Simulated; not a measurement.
# C₃H₆GeS: geometry optimisation

Aim: relax C₃H₆GeS at this level.

The runs use an electronic-structure code; RKS r2SCAN-D4/def2-SVP.

**1. Where the work starts**

SMILES `C1=[CH][GeH2][S]C1`, 11 atoms, charge 0, spin multiplicity 1.

Atoms are counted from 1 here; the program's logs count them from 0.

Bond lengths: C1–C2 1.348 Å, C1–C5 1.502 Å, C1–H6 1.107 Å, C2–Ge3 1.946 Å, C2–H7 1.101 Å, Ge3–S4 2.249 Å, Ge3–H8 1.556 Å, Ge3–H9 1.556 Å, S4–C5 1.852 Å, C5–H10 1.112 Å, C5–H11 1.112 Å. Angles: C2–C1–C5 123.6°, C2–C1–H6 121.0°, C5–C1–H6 115.4°, C1–C2–Ge3 113.9°, C1–C2–H7 121.3°, Ge3–C2–H7 124.8°, C2–Ge3–S4 93.8°, C2–Ge3–H8 114.5°, C2–Ge3–H9 114.6°, S4–Ge3–H8 112.6°, S4–Ge3–H9 112.6°, H8–Ge3–H9 108.3°, Ge3–S4–C5 94.1°, C1–C5–S4 114.6°, C1–C5–H10 110.0°, C1–C5–H11 109.9°, S4–C5–H10 107.8°, S4–C5–H11 107.9° and more.

Coordinates:

```mol
C3H6GeS
  3D, bonds by distance, orders not assigned

 11 11  0  0  0  0  0  0  0  0999 V2000
    0.4666    0.9820   -0.4236 C   0  0
    0.7814    0.4712    0.7833 C   0  0
   -0.1516   -1.1830    1.2072 Ge  0  0
   -1.2722   -1.2268   -0.7419 S   0  0
   -0.5148    0.3438   -1.3655 C   0  0
    0.9297    1.9200   -0.7848 H   0  0
    1.5073    0.9711    1.4438 H   0  0
    0.7772   -2.4174    1.3918 H   0  0
   -1.0988   -1.0942    2.4386 H   0  0
   -0.0196    0.1215   -2.3364 H   0  0
   -1.3399    1.0548   -1.5918 H   0  0
  1  2  8  0
  1  5  8  0
  1  6  8  0
  2  3  8  0
  2  7  8  0
  3  4  8  0
  3  8  8  0
  3  9  8  0
  4  5  8  0
  5 10  8  0
  5 11  8  0
M  END
```

**2. Relaxation**

Contents of input.yaml:

```yaml
crystal:
  periodic: [false, false, false]
  atoms:
    - { symbol: C, position_ang: [0.466598, 0.981955, -0.423646] }
    - { symbol: C, position_ang: [0.78139, 0.47115, 0.783301] }
    - { symbol: Ge, position_ang: [-0.151639, -1.182995, 1.207196] }
    - { symbol: S, position_ang: [-1.27222, -1.226779, -0.74194] }
    - { symbol: C, position_ang: [-0.514779, 0.343801, -1.365513] }
    - { symbol: H, position_ang: [0.929734, 1.919973, -0.784778] }
    - { symbol: H, position_ang: [1.507256, 0.971107, 1.443794] }
    - { symbol: H, position_ang: [0.777234, -2.417444, 1.391801] }
    - { symbol: H, position_ang: [-1.098793, -1.094216, 2.438601] }
    - { symbol: H, position_ang: [-0.01959, 0.121472, -2.33641] }
    - { symbol: H, position_ang: [-1.339892, 1.054777, -1.591807] }
basis:
  gaussian: { orbitals: def2-SVP }
hamiltonian:
  xc: r2scan
  dispersion: d4
output:
  forces: true
relax:
  f_tol: 0.003
  max_steps: 120
```

The run is started by

```
dft run input.yaml --threads 1 --pin off --max-ram 2560MiB --backend cpu --events-out ev --progress --plain --runs-dir out
```

What it wrote:

```text
Warning: RAYON_NUM_THREADS=1 ignored (pool sized by the plan → 1); use --threads N
The last accepted step is kept in <dir> (removed where the run ends without a failure and the disk answers)
Engine: dft, aarch64-unknown-linux-gnu
Functional definition: r2SCAN
  parameter k0 = 0.174
  parameter k1 = 0.065
  parameter a1 = 4.9479
  exchange = r2scan_x(k0 = k0, k1 = k1, a1 = a1)
  correlation = r2scan_c
1378 factors; their error is unknown
mean field evaluation 1: about -70539.8391 eV, gradient 5.2e1 eV
mean field evaluation 2: about -70528.4269 eV, gradient 8.2e1 eV
mean field evaluation 4: about -70546.6520 eV, gradient 8.5e0 eV
mean field evaluation 8: about -70546.8478 eV, gradient 1.5e-1 eV
mean field evaluation 16: about -70546.7617 eV, gradient 6.5e-4 eV
mean field -70546.76168287 eV, -2592.5456735330 hartree, gradient 1.4e-5 eV, S^2 0.000000; 0 other end points of the search recorded, 0 dependent functions left out
the calculation of the forces begins
reference -70546.76169331 eV, -2592.5456739165 hartree; 36, 36 occupied and 86, 86 virtual orbitals, 1378 factors
relax step   1: F+E_penalty+E_count = -70546.83411957 eV  Δ(F+E_penalty+E_count) = +0.000e0 eV  max|allowed force component| = 2.156e-1 eV/Å  Δτ_max = 0.0000 Å  (31 SCF iters, accepted)
these checks for a lower state are left out or cut short: starts, cluster_reference, orbital_swaps, neighbouring_geometries, increment
1378 factors; their error is unknown
mean field -70546.77361161 eV, -2592.5461119062 hartree, gradient 2.5e-5 eV, S^2 0.000000; 0 other end points of the search recorded, 0 dependent functions left out
the calculation of the forces begins
reference -70546.77362202 eV, -2592.5461122885 hartree; 36, 36 occupied and 86, 86 virtual orbitals, 1378 factors
relax step   2: F+E_penalty+E_count = -70546.84617840 eV  Δ(F+E_penalty+E_count) = -1.206e-2 eV  max|allowed force component| = 6.051e-2 eV/Å  Δτ_max = 0.0190 Å  (33 SCF iters, accepted)
these checks for a lower state are left out or cut short: starts, cluster_reference, orbital_swaps, neighbouring_geometries, increment
1378 factors; their error is unknown
mean field evaluation 32: about -70546.7741 eV, gradient 1.7e-3 eV
mean field -70546.77414555 eV, -2592.5461315278 hartree, gradient 2.4e-5 eV, S^2 0.000000; 0 other end points of the search recorded, 0 dependent functions left out
the calculation of the forces begins
reference -70546.77415594 eV, -2592.5461319098 hartree; 36, 36 occupied and 86, 86 virtual orbitals, 1378 factors
relax step   3: F+E_penalty+E_count = -70546.84674370 eV  Δ(F+E_penalty+E_count) = -5.653e-4 eV  max|allowed force component| = 1.924e-2 eV/Å  Δτ_max = 0.0041 Å  (35 SCF iters, accepted)
these checks for a lower state are left out or cut short: starts, cluster_reference, orbital_swaps, neighbouring_geometries, increment
1378 factors; their error is unknown
mean field -70546.77415523 eV, -2592.5461318838 hartree, gradient 1.3e-5 eV, S^2 0.000000; 0 other end points of the search recorded, 0 dependent functions left out
the calculation of the forces begins
reference -70546.77416563 eV, -2592.5461322658 hartree; 36, 36 occupied and 86, 86 virtual orbitals, 1378 factors
relax step   4: F+E_penalty+E_count = -70546.84675563 eV  Δ(F+E_penalty+E_count) = -1.193e-5 eV  max|allowed force component| = 1.305e-2 eV/Å  Δτ_max = 0.0021 Å  (25 SCF iters, accepted)
these checks for a lower state are left out or cut short: starts, cluster_reference, orbital_swaps, neighbouring_geometries, increment
1378 factors; their error is unknown
mean field -70546.77416893 eV, -2592.5461323870 hartree, gradient 2.0e-5 eV, S^2 0.000000; 0 other end points of the search recorded, 0 dependent functions left out
the calculation of the forces begins
reference -70546.77417932 eV, -2592.5461327690 hartree; 36, 36 occupied and 86, 86 virtual orbitals, 1378 factors
relax step   5: F+E_penalty+E_count = -70546.84676878 eV  Δ(F+E_penalty+E_count) = -1.315e-5 eV  max|allowed force component| = 4.745e-3 eV/Å  Δτ_max = 0.0012 Å  (22 SCF iters, accepted)
these checks for a lower state are left out or cut short: starts, cluster_reference, orbital_swaps, neighbouring_geometries, increment
1378 factors; their error is unknown
mean field -70546.77417037 eV, -2592.5461324400 hartree, gradient 4.4e-5 eV, S^2 0.000000; 0 other end points of the search recorded, 0 dependent functions left out
the calculation of the forces begins
reference -70546.77418076 eV, -2592.5461328221 hartree; 36, 36 occupied and 86, 86 virtual orbitals, 1378 factors
relax step   6: F+E_penalty+E_count = -70546.84677008 eV  Δ(F+E_penalty+E_count) = -1.299e-6 eV  max|allowed force component| = 1.359e-3 eV/Å  Δτ_max = 0.0003 Å  (20 SCF iters, accepted)
1378 factors; their error is unknown
mean field evaluation 64: about -70546.7742 eV, gradient 4.8e-2 eV
mean field -70546.77417037 eV, -2592.5461324400 hartree, gradient 4.4e-5 eV, S^2 0.000000; 1 other end points of the search recorded, 0 dependent functions left out
the calculation of the forces begins
reference -70546.77418076 eV, -2592.5461328221 hartree; 36, 36 occupied and 86, 86 virtual orbitals, 1378 factors
Total energy: -70546.84678047 eV, -2592.5488008121 hartree
Atom 0 at     0.465012     0.976990    -0.419265 Å, force     0.001178     0.000943     0.000162 eV/Å
Atom 1 at     0.777653     0.466602     0.781590 Å, force    -0.000349    -0.001359     0.000872 eV/Å
Atom 2 at    -0.150419    -1.177572     1.201844 Å, force     0.000019    -0.000288     0.000105 eV/Å
Atom 3 at    -1.265089    -1.222051    -0.732838 Å, force    -0.000070     0.000603     0.000266 eV/Å
Atom 4 at    -0.512654     0.341888    -1.360075 Å, force    -0.001073    -0.001285    -0.000018 eV/Å
Atom 5 at     0.923888     1.910061    -0.778289 Å, force    -0.000264    -0.000005     0.000008 eV/Å
Atom 6 at     1.499173     0.968084     1.434988 Å, force    -0.000027     0.000673    -0.000533 eV/Å
Atom 7 at     0.767151    -2.401357     1.381056 Å, force     0.000038     0.000171    -0.000125 eV/Å
Atom 8 at    -1.088148    -1.088000     2.420212 Å, force     0.000079    -0.000051    -0.000013 eV/Å
Atom 9 at    -0.019334     0.120203    -2.323356 Å, force     0.000370     0.000309    -0.000262 eV/Å
Atom 10 at    -1.331935     1.047954    -1.585269 Å, force     0.000100     0.000289    -0.000464 eV/Å
Dipole moment:     0.265175     0.360329     0.019260 e Å
```

It took 84 s on 1 thread of Arm Neoverse V1, shared host; peak memory 0.19 GiB.

Along the way:

| step | energy from step 1 (eV) | largest force component (eV/Å) |
| --- | --- | --- |
| 1 | 0.0000 | 0.2156 |
| 2 | -0.0121 | 0.0605 |
| 3 | -0.0126 | 0.0192 |
| 4 | -0.0126 | 0.0131 |
| 5 | -0.0126 | 0.0047 |
| 6 | -0.0127 | 0.0014 |

Close pairs (by a distance rule), those that changed most:

| bond | before (Å) | after (Å) | change (Å) |
| --- | --- | --- | --- |
| Ge3–H9 | 1.556 | 1.540 | -0.016 |
| Ge3–H8 | 1.556 | 1.540 | -0.016 |
| Ge3–S4 | 2.249 | 2.233 | -0.015 |
| C2–Ge3 | 1.946 | 1.934 | -0.012 |
| C5–H11 | 1.112 | 1.105 | -0.008 |
| C5–H10 | 1.112 | 1.105 | -0.008 |
| C1–H6 | 1.107 | 1.100 | -0.007 |
| S4–C5 | 1.852 | 1.845 | -0.006 |

**3. Results**

| quantity | value |
| --- | --- |
| energy gained | 0.0127 eV |
| root mean square move | 0.013 Å |
| dipole moment | 2.15 D |

**Reading.** Bond lengths: C1–C2 1.342 Å, C1–C5 1.498 Å, C1–H6 1.100 Å, C2–Ge3 1.934 Å, C2–H7 1.095 Å, Ge3–S4 2.233 Å, Ge3–H8 1.540 Å, Ge3–H9 1.540 Å, S4–C5 1.845 Å, C5–H10 1.105 Å, C5–H11 1.105 Å. Angles: C2–C1–C5 123.6°, C2–C1–H6 121.2°, C5–C1–H6 115.3°, C1–C2–Ge3 114.0°, C1–C2–H7 120.9°, Ge3–C2–H7 125.2°, C2–Ge3–S4 93.9°, C2–Ge3–H8 114.5°, C2–Ge3–H9 114.5°, S4–Ge3–H8 112.5°, S4–Ge3–H9 112.5°, H8–Ge3–H9 108.5°, Ge3–S4–C5 94.2°, C1–C5–S4 114.3°, C1–C5–H10 110.0°, C1–C5–H11 109.9°, S4–C5–H10 108.0°, S4–C5–H11 108.0° and more. No frequencies were computed here.
